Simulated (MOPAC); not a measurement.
# PM7 run of TiF4 (SMILES [F][Ti]([F])([F])[F])

Aim: the adiabatic ionisation energy of TiF4 at PM7, from 2 runs. 

The calculation is run with MOPAC 23.2.5.

1 further run of the same task is left out (it didn't finish).

## Step 1: The system as given

The species is TiF4 (5 atoms), meant as a singlet with charge 0. As SMILES, `[F][Ti]([F])([F])[F]`. All atoms were displaced at random from a relaxed shape. The run starts from this shape.

Bond lengths: F1–Ti2 1.685 Å, Ti2–F3 1.719 Å, Ti2–F4 1.703 Å, Ti2–F5 1.675 Å. Angles: F1–Ti2–F3 109.9°, F1–Ti2–F4 109.9°, F1–Ti2–F5 109.8°, F3–Ti2–F4 108.8°, F3–Ti2–F5 108.9°, F4–Ti2–F5 109.5°.

## Step 2: A geometry optimisation at PM7

The input, mol.mop:

```
PM7 CYCLES=300 EF DISP GRADIENTS GNORM=0.05 BONDS AUX(PRECISION=6) THREADS=1
F4Ti optimise
[F][Ti]([F])([F])[F]
F      0.192767 +1    -0.747035 +1     1.512449 +1
Ti     0.016966 +1    -0.008130 +1     0.008510 +1
F     -1.220207 +1     1.183116 +1     0.083608 +1
F     -0.408850 +1    -1.170026 +1    -1.161857 +1
F      1.455035 +1     0.728454 +1    -0.431948 +1
```

Run with:

```console
mopac mol.mop
```

mol.out, shortened:

```text
MOPAC v23.2.5
PM7 CALCULATION RESULTS
[...]
 *  GNORM      - EXIT WHEN GRADIENT NORM DROPS BELOW 0.050
[...]
           Empirical Formula: F4 Ti  =     5 atoms
      MOLECULAR POINT GROUP   :   C1
[...]
 CYCLE:     1 TIME:   0.000 TIME LEFT:  2.00D  GRAD.:    41.041 HEAT: -340.1658
[...]
 CYCLE:    17 TIME:   0.000 TIME LEFT:  2.00D  GRAD.:     0.046 HEAT: -341.1531
[...]
     SCF FIELD WAS ACHIEVED
[...]
                              SUM =       -341.15307 KCAL/MOL = FINAL HEAT OF FORMATION
          TOTAL ENERGY            =      -1948.57543 EV
          ELECTRONIC ENERGY       =      -4047.70540 EV
          CORE-CORE REPULSION     =       2099.12996 EV
          COSMO AREA              =        104.41 SQUARE ANGSTROMS
          COSMO VOLUME            =         94.40 CUBIC ANGSTROMS
          GRADIENT NORM           =          0.04584          =       0.02050 PER ATOM
          IONIZATION POTENTIAL    =         14.379662 EV
          HOMO LUMO ENERGIES (EV) =        -14.380 -1.058
          NO. OF FILLED LEVELS    =         16
          MOLECULAR WEIGHT        =        123.8936         POINT GROUP:  Td
[...]
                             CARTESIAN COORDINATES
   1    F        0.186881619    -0.758809761     1.536695530
   2   Ti        0.008291218    -0.003354382     0.002866504
   3    F       -1.229927406     1.185925760     0.090887145
   4    F       -0.414228192    -1.185222186    -1.171725740
   5    F        1.489793223     0.745032226    -0.444643915
           Empirical Formula: F4 Ti  =     5 atoms
      MOLECULAR POINT GROUP   :   Td
[...]
              NET ATOMIC CHARGES AND DIPOLE CONTRIBUTIONS
  ATOM NO.   TYPE          CHARGE      No. of ELECS.   s-Pop       p-Pop       d-Pop
    1          F          -0.326450        7.3264     1.90125     5.42520
    2         Ti           1.305716        2.6943     0.33105     0.40161     1.96162
    3          F          -0.326423        7.3264     1.90125     5.42517
    4          F          -0.326403        7.3264     1.90124     5.42517
    5          F          -0.326441        7.3264     1.90125     5.42519
 DIPOLE           X         Y         Z       TOTAL
 POINT-CHG.     0.001    -0.001     0.000     0.001
 HYBRID         0.001    -0.000     0.000     0.001
 SUM            0.001    -0.001     0.000     0.002
[...]
 * JOB ENDED NORMALLY *
[...]
```

Wall time 0.06 s (1 thread of Arm Neoverse V1, shared host).

The path in brief:

| step | energy from the first frame kept (eV) | largest force (eV/Å) |
| --- | --- | --- |
| 0 | 0.0000 | 1.1635 |
| 1 | -0.0353 | 0.5641 |
| 2 | -0.0392 | 0.3990 |
| 3 | -0.0415 | 0.2300 |
| 4 | -0.0419 | 0.1433 |
| 5 | -0.0424 | 0.0468 |
| 6 | -0.0425 | 0.0307 |
| 7 | -0.0427 | 0.0274 |
| 8 | -0.0428 | 0.0147 |
| 9 | -0.0428 | 0.0075 |
| 10 | -0.0428 | 0.0139 |
| 11 | -0.0428 | 0.0130 |
| 12 | -0.0428 | 0.0047 |
| 13 | -0.0428 | 0.0025 |
| 14 | -0.0428 | 0.0022 |
| 15 | -0.0428 | 0.0016 |
| 16 | -0.0428 | 0.0011 |

After the run. Bond lengths: F1–Ti2 1.719 Å, Ti2–F3 1.719 Å, Ti2–F4 1.719 Å, Ti2–F5 1.719 Å. Angles: F1–Ti2–F3 109.5°, F1–Ti2–F4 109.5°, F1–Ti2–F5 109.5°, F3–Ti2–F4 109.5°, F3–Ti2–F5 109.4°, F4–Ti2–F5 109.5°.

## Step 3: The doublet cation: a geometry optimisation at PM7

The input, calc.mop:

```
pm7 gnorm=0.05 uhf charge=1 cycles=300 disp aux(precision=6) threads=1
F4Ti optimise

F 0.186882 1 -0.758810 1 1.536696 1
Ti 0.008291 1 -0.003354 1 0.002867 1
F -1.229927 1 1.185926 1 0.090887 1
F -0.414228 1 -1.185222 1 -1.171726 1
F 1.489793 1 0.745032 1 -0.444644 1
```

Run with:

```console
mopac calc.mop
```

calc.out:

```text
MOPAC v23.2.5
PM7 CALCULATION RESULTS

 *  PM7        - The PM7 Hamiltonian to be used
 *  UHF        - UNRESTRICTED HARTREE-FOCK CALCULATION
 *
 *
 *
 *                 CHARGE ON SYSTEM = +1
 *
 *
 *
 *  THREADS=1  - MULTI-THREADING NOT USED
 *  CYCLES=    - DO A MAXIMUM OF 300 STEPS
 *  GNORM      - EXIT WHEN GRADIENT NORM DROPS BELOW 0.050
 *  AUX        - OUTPUT AUXILIARY INFORMATION
 *  DISP       - PRINT DISPERSION AND HYDROGEN BOND ENERGIES
pm7 gnorm=0.05 uhf charge=1 cycles=300 disp aux(precision=6) threads=1
 F4Ti optimise

   ATOM   CHEMICAL          X               Y               Z
  NUMBER   SYMBOL      (ANGSTROMS)     (ANGSTROMS)     (ANGSTROMS)

     1       F          0.18688200  *  -0.75881000  *   1.53669600  *
     2      Ti          0.00829100  *  -0.00335400  *   0.00286700  *
     3       F         -1.22992700  *   1.18592600  *   0.09088700  *
     4       F         -0.41422800  *  -1.18522200  *  -1.17172600  *
     5       F          1.48979300  *   0.74503200  *  -0.44464400  *

          CARTESIAN COORDINATES

    NO.       ATOM           X           Y           Z

     1         F          0.1869     -0.7588      1.5367
     2        Ti          0.0083     -0.0034      0.0029
     3         F         -1.2299      1.1859      0.0909
     4         F         -0.4142     -1.1852     -1.1717
     5         F          1.4898      0.7450     -0.4446

           Empirical Formula: F4 Ti  =     5 atoms

      MOLECULAR POINT GROUP   :   Td

          UHF CALCULATION, NO. OF ALPHA ELECTRONS =   16
                           NO. OF BETA  ELECTRONS =   15

          Geometry optimization using EF

          DIAGONAL MATRIX USED AS START HESSIAN

 CYCLE:     1 TIME:   0.078 TIME LEFT:  2.00D  GRAD.:    90.781 HEAT: -20.67412
 CYCLE:     2 TIME:   0.000 TIME LEFT:  2.00D  GRAD.:   152.815 HEAT: -23.95332
 CYCLE:     3 TIME:   0.008 TIME LEFT:  2.00D  GRAD.:   112.725 HEAT: -26.83039
 CYCLE:     4 TIME:   0.000 TIME LEFT:  2.00D  GRAD.:    57.197 HEAT: -29.78404
 CYCLE:     5 TIME:   0.000 TIME LEFT:  2.00D  GRAD.:    15.701 HEAT: -31.04714
 CYCLE:     6 TIME:   0.008 TIME LEFT:  2.00D  GRAD.:    13.099 HEAT: -31.19811
 CYCLE:     7 TIME:   0.000 TIME LEFT:  2.00D  GRAD.:     4.080 HEAT: -31.31288
 CYCLE:     8 TIME:   0.000 TIME LEFT:  2.00D  GRAD.:     3.346 HEAT: -31.35873
 CYCLE:     9 TIME:   0.008 TIME LEFT:  2.00D  GRAD.:     3.641 HEAT: -31.41379
 CYCLE:    10 TIME:   0.000 TIME LEFT:  2.00D  GRAD.:     1.977 HEAT: -31.42673
 CYCLE:    11 TIME:   0.000 TIME LEFT:  2.00D  GRAD.:     1.755 HEAT: -31.43204
 CYCLE:    12 TIME:   0.008 TIME LEFT:  2.00D  GRAD.:     1.232 HEAT: -31.43599
 CYCLE:    13 TIME:   0.000 TIME LEFT:  2.00D  GRAD.:     0.981 HEAT: -31.44051
 CYCLE:    14 TIME:   0.000 TIME LEFT:  2.00D  GRAD.:     0.658 HEAT: -31.44422
 CYCLE:    15 TIME:   0.008 TIME LEFT:  2.00D  GRAD.:     0.453 HEAT: -31.44785
 CYCLE:    16 TIME:   0.000 TIME LEFT:  2.00D  GRAD.:     0.359 HEAT: -31.44867
 CYCLE:    17 TIME:   0.000 TIME LEFT:  2.00D  GRAD.:     0.346 HEAT: -31.44913
 CYCLE:    18 TIME:   0.000 TIME LEFT:  2.00D  GRAD.:     0.482 HEAT: -31.45005
 CYCLE:    19 TIME:   0.008 TIME LEFT:  2.00D  GRAD.:     0.317 HEAT: -31.45090
 CYCLE:    20 TIME:   0.000 TIME LEFT:  2.00D  GRAD.:     0.193 HEAT: -31.45196
 CYCLE:    21 TIME:   0.000 TIME LEFT:  2.00D  GRAD.:     0.095 HEAT: -31.45231
 CYCLE:    22 TIME:   0.008 TIME LEFT:  2.00D  GRAD.:     0.056 HEAT: -31.45252
 CYCLE:    23 TIME:   0.000 TIME LEFT:  2.00D  GRAD.:     0.065 HEAT: -31.45258
 CYCLE:    24 TIME:   0.000 TIME LEFT:  2.00D  GRAD.:     0.044 HEAT: -31.45265

     GRADIENT =  0.04405 IS LESS THAN CUTOFF =  0.05000

 -------------------------------------------------------------------------------
 pm7 gnorm=0.05 uhf charge=1 cycles=300 disp aux(precision=6) threads=1
 F4Ti optimise

     GEOMETRY OPTIMISED USING EIGENVECTOR FOLLOWING (EF).
     SCF FIELD WAS ACHIEVED

                              PM7 CALCULATION

          FINAL HEAT OF FORMATION =        -31.45269 KCAL/MOL =    -131.59804 KJ/MOL

          TOTAL ENERGY            =     -44625.50429 KCAL/MOL = ELECTRONIC ENERGY + CORE-CORE REPULSION
          ENERGY OF ATOMS         =      44594.18454 KCAL/MOL
                              SUM =        -31.31975 KCAL/MOL
          DISPERSION ENERGY       =         -0.13294 KCAL/MOL
                              SUM =        -31.45269 KCAL/MOL = FINAL HEAT OF FORMATION

          TOTAL ENERGY            =      -1935.14502 EV
          ELECTRONIC ENERGY       =      -4004.62930 EV
          CORE-CORE REPULSION     =       2069.48428 EV
          COSMO AREA              =        106.15 SQUARE ANGSTROMS
          COSMO VOLUME            =         96.14 CUBIC ANGSTROMS

          GRADIENT NORM           =          0.04405          =       0.01970 PER ATOM
          IONIZATION POTENTIAL    =         20.086130 EV
          ALPHA SOMO LUMO (EV)    =        -20.086 -8.081
          BETA  SOMO LUMO (EV)    =        -20.206-11.946
          NO. OF ALPHA ELECTRONS  =         16
          NO. OF BETA  ELECTRONS  =         15
          MOLECULAR WEIGHT        =        123.8936         POINT GROUP:  C1

          MOLECULAR DIMENSIONS (Angstroms)

            Atom       Atom       Distance
            F     4    F     1     2.87447
            F     3    F     5     2.86339
            F     1    F     5     1.99759

          SCF CALCULATIONS        =         25

          WALL-CLOCK TIME         =      0.141 SECONDS
          COMPUTATION TIME        =      0.139 SECONDS

   ATOM   CHEMICAL          X               Y               Z
  NUMBER   SYMBOL      (ANGSTROMS)     (ANGSTROMS)     (ANGSTROMS)

     1       F          0.23457312  *  -0.78329104  *   1.62384010  *
     2      Ti         -0.02461381  *   0.07478431  *  -0.16728927  *
     3       F         -1.25457947  *   1.17604275  *   0.15204964  *
     4       F         -0.42051983  *  -1.24000613  *  -1.13747273  *
     5       F          1.52529405  *   0.71010856  *  -0.35702152  *

                             CARTESIAN COORDINATES

   1    F        0.234573121    -0.783291045     1.623840103
   2   Ti       -0.024613807     0.074784314    -0.167289271
   3    F       -1.254579470     1.176042751     0.152049635
   4    F       -0.420519827    -1.240006126    -1.137472728
   5    F        1.525294047     0.710108565    -0.357021517

           Empirical Formula: F4 Ti  =     5 atoms

      MOLECULAR POINT GROUP   :   C1

          ALPHA EIGENVALUES
 -51.68265 -46.77775 -46.47006 -46.25742 -24.10340 -24.02679 -22.44315 -22.22185
 -21.82133 -21.65472 -21.61540 -21.46470 -20.84053 -20.33236 -20.16941 -20.08613
  -8.08068  -7.27017  -7.21877  -5.98379  -5.96585  -5.37648   3.98635   4.59462
   4.65574

           BETA EIGENVALUES
 -49.12900 -46.60358 -46.43421 -46.19385 -25.39749 -25.37064 -22.30668 -22.26407
 -21.90554 -21.67510 -21.62691 -21.02912 -20.89001 -20.21794 -20.20575 -11.94647
  -8.10351  -7.27540  -6.91464  -5.99409  -5.96597  -5.37821   4.00493   4.62446
   4.66692

              NET ATOMIC CHARGES AND DIPOLE CONTRIBUTIONS

  ATOM NO.   TYPE          CHARGE      No. of ELECS.   s-Pop       p-Pop       d-Pop
    1          F           0.232309        6.7677     1.95512     4.81257
    2         Ti           1.435599        2.5644     0.27722     0.37326     1.91392
    3          F          -0.230274        7.2303     1.89793     5.33234
    4          F          -0.231669        7.2317     1.89780     5.33387
    5          F          -0.205965        7.2060     1.89995     5.30601
 DIPOLE           X         Y         Z       TOTAL
 POINT-CHG.     0.422    -1.020     2.213     2.472
 HYBRID         0.018    -0.081     0.165     0.185
 SUM            0.440    -1.101     2.378     2.657

          ATOMIC ORBITAL ELECTRON POPULATIONS

     Atom    s        px        py        pz      x^2-y^2     xz        z^2       yz        xy
    1  F   1.95512   1.07075   1.85834   1.88348
    2 Ti   0.27722   0.14286   0.13130   0.09911   0.41774   0.46806   0.34698   0.32765   0.35348
    3  F   1.89793   1.82383   1.81004   1.69847
    4  F   1.89780   1.80628   1.77510   1.75249
    5  F   1.89995   1.82369   1.79830   1.68403

                    (SZ)    =    0.500000
                    (S**2)  =    0.752919

          ATOMIC ORBITAL SPIN POPULATIONS

    Atom   Total    s     px     py     pz   x^2-y^2  xz     z^2    yz     xy
         Atomic
    1  F  0.9019  0.003  0.841  0.073 -0.015
    2 Ti  0.0030  0.005  0.001  0.001  0.001 -0.001 -0.009  0.003  0.001  0.000
    3  F  0.0149  0.000 -0.000  0.002  0.013
    4  F  0.0115  0.000 -0.000  0.004  0.008
    5  F  0.0687  0.001  0.002  0.009  0.056

 *                    *
 * JOB ENDED NORMALLY *
 *                    *

 TOTAL JOB TIME:             0.14 SECONDS

 == MOPAC DONE ==
```

Wall time 0.16 s (1 thread of Arm Neoverse V1, shared host).

Steps, from the record of the run:

| step | energy from the first frame kept (eV) | largest force (eV/Å) |
| --- | --- | --- |
| 0 | 0.0000 | 3.2101 |
| 1 | -0.1422 | 4.9101 |
| 2 | -0.2670 | 3.7319 |
| 3 | -0.3950 | 1.7984 |
| 4 | -0.4498 | 0.5752 |
| 5 | -0.4564 | 0.3361 |
| 6 | -0.4613 | 0.1102 |
| 7 | -0.4633 | 0.0928 |
| 8 | -0.4657 | 0.1099 |
| 9 | -0.4663 | 0.0500 |
| 10 | -0.4665 | 0.0519 |
| 11 | -0.4667 | 0.0371 |
| 12 | -0.4669 | 0.0279 |
| 13 | -0.4670 | 0.0151 |
| 14 | -0.4672 | 0.0120 |
| 15 | -0.4672 | 0.0082 |
| 16 | -0.4672 | 0.0086 |
| 17 | -0.4673 | 0.0170 |
| 18 | -0.4673 | 0.0100 |
| 19 | -0.4674 | 0.0066 |
| 20 | -0.4674 | 0.0026 |
| 21 | -0.4674 | 0.0014 |
| 22 | -0.4674 | 0.0018 |
| 23 | -0.4674 | 0.0012 |

After the run. Bond lengths: F1–Ti2 2.003 Å, Ti2–F3 1.682 Å, Ti2–F4 1.681 Å, Ti2–F5 1.686 Å. Angles: F1–Ti2–F3 101.9°, F1–Ti2–F4 102.2°, F1–Ti2–F5 98.2°, F3–Ti2–F4 116.7°, F3–Ti2–F5 116.6°, F4–Ti2–F5 116.5°.

## Step 4: Results

At PM7:

| quantity | value |
| --- | --- |
| run 1, PM7: total energy at the end | -71.60883 Eh |
| run 1, PM7: dipole moment | 0.00 D |
| run 1, PM7: HOMO energy | -14.38 eV |
| run 1, PM7: LUMO energy | -1.06 eV |
| run 1, PM7: HOMO–LUMO gap | 13.32 eV |
| run 1, PM7: dispersion energy | -0.50 kJ/mol |
| run 1, PM7: heat of formation | -341.2 kcal/mol |
| doublet cation: total energy at the end | -71.11527 Eh |
| doublet cation: HOMO energy (over α and β) | -20.09 eV |
| doublet cation: dispersion energy | -0.56 kJ/mol |
| doublet cation: heat of formation | -31.5 kcal/mol |
| doublet cation: ⟨S²⟩ | 0.753 |
| adiabatic ionisation energy (to the doublet cation, no zero-point term) | 13.430 eV |

What this shows: The adiabatic ionisation energy (to the doublet cation, no zero-point term) is 13.43 eV (1296 kJ/mol). The optimisation (run 1, PM7) took 16 steps and changed the energy by -0.043 eV. The optimisation (doublet cation) took 23 steps and changed the energy by -0.467 eV.
